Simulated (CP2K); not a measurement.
# GFN0-xTB run of HfH4 (SMILES [H][Hf]([H])([H])[H])

Aim: the energy difference between two shapes of HfH4 at GFN0-xTB, from 2 runs. 

The calculation is run with CP2K 2026.2.

**1. The molecule**

The species is HfH4 (5 atoms), meant as a singlet with charge 0. As SMILES, `[H][Hf]([H])([H])[H]`. Geometry: a GFN2-xTB relaxation, a rough one for these elements and not checked as a minimum.

Bond lengths: Hf1–H2 1.864 Å, Hf1–H3 1.863 Å, Hf1–H4 1.864 Å, Hf1–H5 1.864 Å. Angles: H2–Hf1–H3 109.5°, H2–Hf1–H4 109.5°, H2–Hf1–H5 109.4°, H3–Hf1–H4 109.5°, H3–Hf1–H5 109.5°, H4–Hf1–H5 109.5°.

**2. A single-point energy at GFN0-xTB**

run.inp reads:

```
&FORCE_EVAL
  METHOD QS
  &DFT
    CHARGE 0
    MULTIPLICITY 1
    &QS
      METHOD XTB
      EPS_DEFAULT 1.0E-10
      &XTB
        GFN_TYPE 0
        CHECK_ATOMIC_CHARGES F
      &END XTB
    &END QS
    &POISSON
      PERIODIC NONE
      POISSON_SOLVER ANALYTIC
    &END POISSON
    &SCF
      SCF_GUESS ATOMIC
      EPS_SCF 1.0E-07
      MAX_SCF 150
      ADDED_MOS 2
      &DIAGONALIZATION
        ALGORITHM STANDARD
      &END DIAGONALIZATION
      &MIXING
        METHOD DIRECT_P_MIXING
        ALPHA 0.4
      &END MIXING
      &SMEAR ON
        METHOD FERMI_DIRAC
        ELECTRONIC_TEMPERATURE [K] 300
      &END SMEAR
    &END SCF
    &PRINT
      &MOMENTS
        PERIODIC F
        REFERENCE COM
        MAX_MOMENT 1
      &END MOMENTS
      &MO ON
        ENERGIES T
        OCCUPATION_NUMBERS T
        NDIGITS 6
        &EACH
          QS_SCF 0
        &END EACH
        ADD_LAST NUMERIC
      &END MO
      &HIRSHFELD OFF
      &END HIRSHFELD
    &END PRINT
  &END DFT
  &SUBSYS
    &CELL
      ABC [angstrom] 14.6 15 14.5
      PERIODIC NONE
    &END CELL
    &COORD
      Hf     6.866460     7.496535     6.633625
      H      6.876820     7.478595     8.497365
      H      8.619610     7.506635     6.002635
      H      5.980390     9.021725     6.031885
      H      5.988670     5.978275     6.003315
    &END COORD
  &END SUBSYS
&END FORCE_EVAL

&GLOBAL
  PROJECT run
  RUN_TYPE ENERGY
  PRINT_LEVEL MEDIUM
&END GLOBAL
```

On the command line:

```console
OMP_NUM_THREADS=1 cp2k.psmp run.inp > run.out
```

Standard output:

```text
CP2K| version string:                                       CP2K version 2026.2
[...]
 GLOBAL| Method name                                                        CP2K
[...]
 GLOBAL| Run type                                                         ENERGY
[...]
                             - Atoms:                                          5
[...]
                             - Spherical basis functions:                     17
[...]
 Number of electrons:                                                          8
[...]
  Fermi energy:                                                -0.34330290168925
[...]
 TB_DIPOLE| Moment [Debye]          0.00141188       0.00225002      -0.00232020
 TB_DIPOLE| Derivative [a.u.]       0.00000000       0.00000000       0.00000000
[...]
 ENERGY| Total FORCE_EVAL ( QS ) energy [hartree]             -3.935349027414671
[...]
```

It took 0.95 s on 1 thread of Intel Xeon Platinum 8488C (Sapphire Rapids), shared host; peak memory 0.18 GiB.

**3. The distorted shape, same level**

molecule.inp reads:

```
&GLOBAL
  PROJECT molecule
  RUN_TYPE ENERGY
  PRINT_LEVEL MEDIUM
&END
&FORCE_EVAL
  METHOD Quickstep
  &DFT
    &QS
      METHOD XTB
      EPS_DEFAULT 1.0E-10
      &XTB
        GFN_TYPE 0
        CHECK_ATOMIC_CHARGES F
      &END
    &END
    &POISSON
      PERIODIC NONE
      POISSON_SOLVER ANALYTIC
    &END
    &SCF
      SCF_GUESS ATOMIC
      EPS_SCF 1.0E-07
      MAX_SCF 150
      ADDED_MOS 2
      &DIAGONALIZATION
        ALGORITHM STANDARD
      &END
      &MIXING
        METHOD DIRECT_P_MIXING
        ALPHA 0.4
      &END
      &SMEAR ON
        METHOD FERMI_DIRAC
        ELECTRONIC_TEMPERATURE [K] 300
      &END
    &END
    &PRINT
      &MOMENTS
        PERIODIC F
        REFERENCE COM
        MAX_MOMENT 1
      &END
      &MO ON
        ENERGIES T
        OCCUPATION_NUMBERS T
        NDIGITS 6
        &EACH
          QS_SCF 0
        &END
        ADD_LAST NUMERIC
      &END
      &HIRSHFELD OFF
      &END
    &END
  &END
  &SUBSYS
    &CELL
      ABC 14.6 15.1 14.4
      PERIODIC NONE
    &END
    &COORD
      Hf     6.880444     7.522095     6.632128
      H      6.887744     7.512848     8.422208
      H      8.617874     7.569130     5.993288
      H      5.982126     9.084516     5.994499
      H      6.034802     6.015484     5.977792
    &END
  &END
&END
```

On the command line:

```console
OMP_NUM_THREADS=1 cp2k.psmp -i molecule.inp > molecule.out 2>&1
```

Standard output:

```text
CP2K| version string:                                       CP2K version 2026.2
[...]
 GLOBAL| Method name                                                        CP2K
[...]
 GLOBAL| Run type                                                         ENERGY
[...]
                             - Atoms:                                          5
[...]
                             - Spherical basis functions:                     17
[...]
 Number of electrons:                                                          8
[...]
  Fermi energy:                                                -0.34327496094281
[...]
 TB_DIPOLE| Moment [Debye]          0.03723350      -0.32349376       0.47788901
 TB_DIPOLE| Derivative [a.u.]       0.00000000       0.00000000       0.00000000
[...]
 ENERGY| Total FORCE_EVAL ( QS ) energy [hartree]             -3.934566813815309
[...]
```

Wall time 1 s (1 thread of Intel Xeon Platinum 8488C (Sapphire Rapids), shared host); peak memory 0.19 GiB.

**4. Results**

Level: GFN0-xTB.

| quantity | value |
| --- | --- |
| first shape: total energy | -3.93535 Eh |
| first shape: dipole moment (from atomic charges alone) | 0.00 D |
| first shape: HOMO energy | -12.57 eV |
| first shape: LUMO energy | -8.41 eV |
| first shape: HOMO–LUMO gap | 4.16 eV |
| first shape: dispersion energy | -2.17 kJ/mol |
| distorted shape: total energy | -3.93457 Eh |
| distorted shape: dipole moment (from atomic charges alone) | 0.58 D |
| distorted shape: HOMO energy | -12.55 eV |
| distorted shape: LUMO energy | -8.41 eV |
| distorted shape: HOMO–LUMO gap | 4.14 eV |
| distorted shape: dispersion energy | -2.20 kJ/mol |
| energy change with the atoms displaced | 0.021 eV |

With the atoms displaced the energy rises by 0.02 eV (0.5 kcal/mol). The first shape isn't relaxed at this level, so the change isn't measured from a minimum. Mulliken charges (first shape) run from -0.53 on H2 to +2.13 on Hf1. Mulliken charges (distorted shape) run from -0.54 on H4 to +2.13 on Hf1.
